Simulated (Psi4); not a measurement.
# TPSSh/def2-TZVP run of SiH3Br (SMILES [SiH3]Br)

Aim: the vertical ionisation energy of SiH3Br at TPSSh/def2-TZVP, from 2 runs. 

Program for the calculation: Psi4 1.11.

### Step 1. The system as given

SiH3Br has 5 atoms, charge 0, and is taken as a singlet. SMILES: `[SiH3]Br`. Geometry: relaxed at PBE0-D4/def2-TZVP.

Bond lengths: Si1–Br2 2.219 Å, Si1–H3 1.481 Å, Si1–H4 1.481 Å, Si1–H5 1.481 Å. Angles: Br2–Si1–H3 108.4°, Br2–Si1–H4 108.4°, Br2–Si1–H5 108.4°, H3–Si1–H4 110.5°, H3–Si1–H5 110.5°, H4–Si1–H5 110.5°.

### Step 2. Energy and gradient at TPSSh/def2-TZVP

The input, input.in:

```
memory 2.2 GB

molecule m {
  0 1
  Si
  Br 1 2.219274
  H 1 1.480573 2 108.39399
  H 1 1.480568 3 110.52685 2 118.65793
  H 1 1.480568 4 110.52754 3 -122.68346
  symmetry c1
  no_reorient
  no_com
}

set puream true
set e_convergence 1e-09
set d_convergence 1e-08
set scf_type pk
set dft_radial_points 99
set dft_spherical_points 590

e_tot = gradient('tpssh/def2-TZVP')
```

On the command line:

```bash
$ psi4 input.in input.out -n 1
```

input.out:

```text
[...]
  Running in c1 symmetry.
[...]
  Nuclear repulsion =  150.830256526786201
[...]
  Multiplicity = 1
[...]
  Nalpha       = 26
  Nbeta        = 26
[...]
    Number of basis functions: 103
[...]
   @RKS iter   1: -2865.08586590191317   -1.32236e+00   1.50896e-02 ADIIS/DIIS
[...]
   @RKS iter  10: -2865.43503683451945   -1.22782e-11   3.73271e-09 DIIS
[...]
    Orbital Energies [Eh]
    ---------------------
    Doubly Occupied:
       1A   -482.554476     2A    -66.021209     3A    -62.269259
       4A    -56.054804     5A    -56.052437     6A    -56.052437
       7A     -8.616467     8A     -6.435563     9A     -6.428157
      10A     -6.428157    11A     -5.250828    12A     -3.600267
      13A     -3.596306    14A     -3.596306    15A     -2.559606
      16A     -2.557435    17A     -2.557435    18A     -2.551662
      19A     -2.551662    20A     -0.758681    21A     -0.533058
      22A     -0.368606    23A     -0.368605    24A     -0.360733
      25A     -0.288245    26A     -0.288245
[...]
  @RKS Final Energy: -2865.43503683451945
   => Energetics <=
    Nuclear Repulsion Energy =            150.8302565267862008
    One-Electron Energy =               -4285.8467888718005270
    Two-Electron Energy =                1371.7892422775928480
    DFT Exchange-Correlation Energy =    -102.2077467670979445
    Empirical Dispersion Energy =           0.0000000000000000
    VV10 Nonlocal Energy =                  0.0000000000000000
    Total Energy =                      -2865.4350368345194511
[...]
 Multipole Moments:
 ------------------------------------------------------------------------------------
     Multipole            Electronic (a.u.)      Nuclear  (a.u.)        Total (a.u.)
 ------------------------------------------------------------------------------------
 L = 1.  Multiply by 2.5417464519 to convert [e a0] to [Debye]
 Dipole X            :          0.0000015           -0.0000014            0.0000001
 Dipole Y            :         -0.0000101            0.0000071           -0.0000030
 Dipole Z            :         10.6749321          -11.1759563           -0.5010242
 Magnitude           :                                                    0.5010242
[...]
  -Total Gradient:
     Atom            X                  Y                   Z
    ------   -----------------  -----------------  -----------------
       1       -0.000000667368    -0.000000020947     0.003013886175
       2       -0.000000051959    -0.000000260124    -0.001888577971
       3       -0.000000035987     0.001535080030    -0.000376627124
       4       -0.001328344041    -0.000766541620    -0.000375385234
       5        0.001328352841    -0.000766523856    -0.000375567991
[...]
```

Wall time 27 s (1 thread of Intel Xeon 6975P-C (Granite Rapids), shared host); peak memory 1 GiB.

### Step 3. The doublet cation at the same level

The input, input.in:

```
memory 2200 mb

molecule {
  1 2
  Si    -0.27858343     0.10601364    -0.08167396
  Br     3.50170030    -1.33250258     1.02659372
  H     -2.01170795    -0.19874250     2.09353309
  H     -1.18211818    -1.38205120    -2.27196103
  H     -0.02930965     2.80730154    -0.76649181
  units bohr
  symmetry c1
}

set {
  basis def2-TZVP
  reference uks
  puream true
  e_convergence 1e-09
  d_convergence 1e-08
  scf_type pk
  dft_radial_points 99
  dft_spherical_points 590
  maxiter 100
}

e, wfn = gradient('tpssh', return_wfn=True)
oeprop(wfn, 'DIPOLE', 'MAYER_INDICES', 'WIBERG_LOWDIN_INDICES')
```

On the command line:

```bash
$ psi4 -n 1 input.in input.out
```

input.out:

```text
[...]
  Running in c1 symmetry.
[...]
  Nuclear repulsion =  150.830234156894988
[...]
  Multiplicity = 2
[...]
  Nalpha       = 26
  Nbeta        = 25
[...]
    Number of basis functions: 103
[...]
   @UKS iter   1: -2864.78207053204233   -1.01857e+00   1.38786e-02 ADIIS/DIIS
[...]
   @UKS iter  32: -2865.03790080104591    4.54747e-13   3.46223e-09 DIIS
[...]
   @S^2 Observed:                7.553615225E-01
[...]
    Orbital Energies [Eh]
    ---------------------
    Alpha Occupied:
       1A   -482.870680     2A    -66.253226     3A    -62.583083
       4A    -56.371167     5A    -56.367282     6A    -56.364830
       7A     -8.930184     8A     -6.753671     9A     -6.743713
      10A     -6.736057    11A     -5.484268    12A     -3.834469
      13A     -3.830269    14A     -3.828006    15A     -2.876993
      16A     -2.875699    17A     -2.869705    18A     -2.862549
      19A     -2.861853    20A     -1.060750    21A     -0.772695
      22A     -0.630777    23A     -0.626587    24A     -0.598560
      25A     -0.579982    26A     -0.546710
    Alpha Virtual:
[...]
  @UKS Final Energy: -2865.03790080104591
   => Energetics <=
    Nuclear Repulsion Energy =            150.8302341568949885
    One-Electron Energy =               -4271.1517859600153315
    Two-Electron Energy =                1357.2053908925533960
    DFT Exchange-Correlation Energy =    -101.9217398904790741
    Empirical Dispersion Energy =           0.0000000000000000
    VV10 Nonlocal Energy =                  0.0000000000000000
    Total Energy =                      -2865.0379008010454527
[...]
  -Total Gradient:
     Atom            X                  Y                   Z
    ------   -----------------  -----------------  -----------------
       1        0.017250404118    -0.031224538263     0.011729010124
       2       -0.010044301754     0.007864073692    -0.004038509861
       3       -0.000828534371     0.008055496062    -0.007023332069
       4       -0.002432172220     0.010345560993     0.001424625770
       5       -0.003947875379     0.004958696398    -0.002090726487
[...]
 Multipole Moments:
 ------------------------------------------------------------------------------------
     Multipole            Electronic (a.u.)      Nuclear  (a.u.)        Total (a.u.)
 ------------------------------------------------------------------------------------
 L = 1.  Multiply by 2.5417464519 to convert [e a0] to [Debye]
 Dipole X            :          8.9233114          -10.0739417           -1.1506303
 Dipole Y            :         -3.5425432            3.8334458            0.2909026
 Dipole Z            :          2.6558017           -2.9533757           -0.2975739
 Magnitude           :                                                    1.2235704
[...]
```

Run time: 88 s. Hardware: 1 thread of Intel Xeon 6975P-C (Granite Rapids), shared host; peak memory 1 GiB.

### Step 4. Summary of results

Level: TPSSh/def2-TZVP.

| quantity | value |
| --- | --- |
| singlet SiH3Br: total energy | -2865.43504 Eh |
| singlet SiH3Br: dipole moment | 1.27 D |
| singlet SiH3Br: HOMO energy | -7.84 eV |
| singlet SiH3Br: LUMO energy | -0.66 eV |
| singlet SiH3Br: HOMO–LUMO gap | 7.18 eV |
| singlet SiH3Br: largest force on an atom | 0.155 eV/Å |
| doublet cation: total energy | -2865.03790 Eh |
| doublet cation: HOMO energy (highest over α and β) | -14.62 eV |
| doublet cation: LUMO energy (lowest over α and β) | -13.70 eV |
| doublet cation: ⟨S²⟩ | 0.755 |
| doublet cation: largest force on an atom | 1.931 eV/Å |
| vertical ionisation energy (to the doublet cation) | 10.807 eV |

What this shows: Removing an electron at fixed nuclei costs 10.81 eV (1043 kJ/mol). −ε(HOMO) before ionisation, 7.84 eV, is 2.96 eV below this ionisation energy.
